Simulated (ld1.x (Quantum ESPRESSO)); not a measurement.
# Pseudopotential generation for Mo: TM, PBE

Task: generate the file, and judge it by its errors in other configurations, its logarithmic derivatives, its ghosts and its cutoff.

The numbers are computed with ld1.x (Quantum ESPRESSO) 7.5 (PBE, scalar-relativistic, spin-unpolarised reference atom).

**1. Settings**

Typed settings, in words:

```json
{"element": "molybdenum (Mo, Z = 42)", "type": "norm-conserving Troullier–Martins (Kleinman–Bylander form)", "frozen core": "[Ar] 3d10 4s2", "valence charge": "12", "reference configuration": "4p6 4d5 5s1 5p0", "partial waves": "5s (bound): rc 1.62 bohr; 4p (bound): rc 1.65 bohr; 4d (bound): rc 2.35 bohr; 4f channel at 0.45 Ry: rc 2.65 bohr", "local potential": "all-electron potential smoothed inside 2.20 bohr (lloc = -2)", "core correction": "a·sin(br)/r model core, default radius (core density twice the valence density)"}
```

The outer shells as boxes (Hund's rule for the drawing; the calculation is spin-unpolarised):

```
[Ar] core
3d [↑↓][↑↓][↑↓][↑↓][↑↓]
4s [↑↓]
4p [↑↓][↑↓][↑↓]
4d [↑ ][↑ ][↑ ][↑ ][↑ ]
5s [↑ ]
5p [  ][  ][  ]
```

An earlier all-electron run gives the scale for the radii.

All-electron outer shells of the reference configuration (PBE, scalar-relativistic, ld1.x):

| shell | level (eV) | outermost node (bohr) | outermost maximum (bohr) |
| --- | --- | --- | --- |
| 3d | -220.98 | – | 0.32 |
| 4s | -64.35 | 0.51 | 0.99 |
| 4p | -38.49 | 0.52 | 1.08 |
| 5s | -4.09 | 1.34 | 2.93 |
| 4d | -3.75 | 0.53 | 1.38 |
| 5p | -1.04 | 1.54 | 4.11 |

**2. Generation**

The input, Mo.in:

```
 &input
   title='Mo', zed=42., rel=1, dft='PBE', iswitch=3,
   config='[Kr] 4d5 4f-2 5s1 5p0',
   nld=4, rlderiv=2.90, eminld=-5.0, emaxld=5.0, deld=0.02
 /
 &inputp
   pseudotype=2, tm=.true., lloc=-2, rcloc=2.20,
   nlcc=.true.,
   file_pseudopw='Mo.UPF', file_wfcaegen='ae.wfc', file_wfcncgen='nc.wfc', file_beta='beta', file_chi='chi'
 /
4
5S  1  0   1.00   0.00  1.62  1.62  0.0
4P  2  1   6.00   0.00  1.65  1.65  0.0
4D  3  2   5.00   0.00  2.35  2.35  0.0
4F  4  3  -2.00   0.45  2.65  2.65  0.0
 &test
   configts(1)='4p6 4d5 5s1 5p0'
 /
```

The run is started by

```bash
$ ld1.x < Mo.in > Mo.out
```

Output in Mo.out (without the banner and most projector matrices):

```text
     Program LD1 v.7.5
     --------------------------- All-electron run ----------------------------

     Mo
     scalar relativistic calculation

     atomic number is 42.00
     dft =PBE   lsd =0 sic =0 latt =0  beta=0.20 tr2=1.0E-14
     Exchange-correlation= PBE
                           (   1   4   3   4   0   0   0)
     mesh =1229 r(mesh) = 100.71859 a.u. xmin = -7.00 dx = 0.01250
     1 Ry =  13.60569312 eV, c = 137.03599908

     n l     nl                  e(Ry)          e(Ha)          e(eV)
     1 0     1S 1( 2.00)     -1456.9408      -728.4704    -19822.6900
     2 0     2S 1( 2.00)      -205.7692      -102.8846     -2799.6323
     2 1     2P 1( 6.00)      -183.9502       -91.9751     -2502.7696
     3 0     3S 1( 2.00)       -35.0245       -17.5123      -476.5332
     3 1     3P 1( 6.00)       -27.8740       -13.9370      -379.2445
     4 0     4S 1( 2.00)        -4.7294        -2.3647       -64.3466
     4 1     4P 1( 6.00)        -2.8286        -1.4143       -38.4852
     3 2     3D 1(10.00)       -16.2417        -8.1208      -220.9794
     4 2     4D 1( 5.00)        -0.2758        -0.1379        -3.7528
     5 0     5S 1( 1.00)        -0.3003        -0.1502        -4.0863
     5 1     5P 1( 0.00)        -0.0767        -0.0383        -1.0434

     final scf error:  3.0E-18 reached in  30 iterations

     Etot =   -8097.243804 Ry,   -4048.621902 Ha, -110168.614337 eV

     Ekin =    8348.961097 Ry,    4174.480548 Ha,  113593.402581 eV
     Encl =  -19514.479581 Ry,   -9757.239791 Ha, -265508.020635 eV
     Eh   =    3315.195666 Ry,    1657.597833 Ha,   45105.534870 eV
     Exc  =    -246.920985 Ry,    -123.460493 Ha,   -3359.531153 eV

     normalization and overlap integrals

     s(1S/1S) =  1.000000  <r> =   0.0352  <r2> =    0.0017  r(max) =   0.0229
     s(2S/2S) =  1.000000  <r> =   0.1537  <r2> =    0.0279  r(max) =   0.1303
     s(2P/2P) =  1.000000  <r> =   0.1340  <r2> =    0.0219  r(max) =   0.1041
     s(3S/3S) =  1.000000  <r> =   0.4289  <r2> =    0.2107  r(max) =   0.3819
     s(3P/3P) =  1.000000  <r> =   0.4306  <r2> =    0.2158  r(max) =   0.3771
     s(4S/4S) =  1.000000  <r> =   1.1075  <r2> =    1.3914  r(max) =   0.9874
     s(4P/4P) =  1.000000  <r> =   1.2378  <r2> =    1.7597  r(max) =   1.0777
     s(3D/3D) =  1.000000  <r> =   0.4153  <r2> =    0.2074  r(max) =   0.3246
     s(4D/4D) =  1.000000  <r> =   1.9997  <r2> =    5.0758  r(max) =   1.3838
     s(5S/5S) =  1.000000  <r> =   3.5954  <r2> =   14.9208  r(max) =   2.9295
     s(5P/5P) =  1.000000  <r> =   5.3883  <r2> =   34.4647  r(max) =   4.1055

     ------------------------ End of All-electron run ------------------------

     --------------------- Generating NC pseudopotential ---------------------

      Generating local potential from pseudized AE potential:
      Matching radius rcloc =   2.2000
      Enforcing V''(0)=0 (lloc=-2)

      Local pseudo, rcloc= 2.198 Estimated cut-off energy=     6.76 Ry

      Computing core charge for nlcc:

       r > 0.76 : true rho core
       r < 0.76 : rho core = a sin(br)/r    a=  20.48  b=   3.44

      Integrated core pseudo-charge :   7.31

      Wfc   5S  rcut= 1.628  Using Troullier-Martins method

      Wfc   4P  rcut= 1.669  Using Troullier-Martins method

      Wfc   4D  rcut= 2.369  Using Troullier-Martins method

      Wfc   4F  rcut= 2.618  Using Troullier-Martins method

     ------------------- End of pseudopotential generation -------------------

     [... the all-electron block is printed once more ...]


     Computing logarithmic derivative in   2.91130
     Computing logarithmic derivative in   2.91130
     Computing the partial wave expansion
     R is outside the sphere for l=    0 j= 0.00
     R is outside the sphere for l=    1 j= 0.00
     R is outside the sphere for l=    2 j= 0.00
     R is outside the sphere for l=    3 j= 0.00

     ---------------------- Testing the pseudopotential ----------------------

     Mo
     scalar relativistic calculation

     atomic number is 42.00   valence charge is 12.00
     dft =PBE   lsd =0 sic =0 latt =0  beta=0.20 tr2=1.0E-14
     mesh =1229 r(mesh) = 100.71859 xmin = -7.00 dx = 0.01250

     n l     nl             e AE (Ry)        e PS (Ry)    De AE-PS (Ry)
     2 1     4P   1( 6.00)       -2.82861       -2.82862        0.00001
     3 2     4D   1( 5.00)       -0.27582       -0.27582        0.00000
     1 0     5S   1( 1.00)       -0.30034       -0.30033       -0.00001
     3 1     5P   1( 0.00)       -0.07669       -0.07191       -0.00478

     eps = 1.3E-15  iter =  6

     Etot =   -8097.243804 Ry,   -4048.621902 Ha, -110168.614337 eV
     Etotps =  -107.935029 Ry,     -53.967514 Ha,   -1468.530877 eV

     Ekin =      40.492957 Ry,      20.246478 Ha,     550.934745 eV
     Encl =    -170.389566 Ry,     -85.194783 Ha,   -2318.268142 eV
     Ehrt =      77.873499 Ry,      38.936749 Ha,    1059.522927 eV
     Ecxc =     -28.808031 Ry,     -14.404016 Ha,    -391.953233 eV
     (Ecc =     -14.004049 Ry,      -7.002025 Ha,    -190.534795 eV)
     Epseu=     -27.103887 Ry,     -13.551944 Ha,    -368.767175 eV

     ---------------------- End of pseudopotential test ----------------------
```

Wall time 1.7 s (1 thread of Neoverse-V1, shared host). This counts the later configuration tests of the new file too.

All-electron and pseudo partial waves u(r) = r·R(r), from the program's wave files:

```tsv
r (bohr)	5s AE	5s PS	4p AE	4p PS
0.132	-0.0857	0.2474	0.1643	0.0350
0.265	0.1407	0.3403	-0.4783	0.1365
0.398	0.1219	0.2558	-0.4165	0.2905
0.530	-0.0410	0.1248	0.0241	0.4741
0.663	-0.1876	0.0458	0.4766	0.6633
0.795	-0.2588	0.0168	0.7943	0.8270
0.928	-0.2569	0.0084	0.9672	0.9424
1.060	-0.2017	0.0077	1.0202	0.9928
1.193	-0.1144	0.0134	0.9928	0.9788
1.325	-0.0141	0.0355	0.9183	0.9143
1.458	0.0886	0.0949	0.8202	0.8197
1.590	0.1848	0.1848	0.7159	0.7159
1.723	0.2719	0.2719	0.6135	0.6135
1.855	0.3468	0.3468	0.5197	0.5197
1.988	0.4103	0.4103	0.4355	0.4355
2.120	0.4618	0.4618	0.3628	0.3628
2.252	0.5028	0.5028	0.3005	0.3005
2.385	0.5344	0.5344	0.2474	0.2474
2.518	0.5575	0.5575	0.2030	0.2030
2.650	0.5731	0.5731	0.1663	0.1663
2.782	0.5822	0.5822	0.1359	0.1359
2.915	0.5858	0.5858	0.1107	0.1107
3.048	0.5847	0.5847	0.0900	0.0900
3.180	0.5796	0.5796	0.0732	0.0732
3.312	0.5712	0.5712	0.0594	0.0594
3.445	0.5601	0.5601	0.0481	0.0481
```

[end of part 1 of 2]
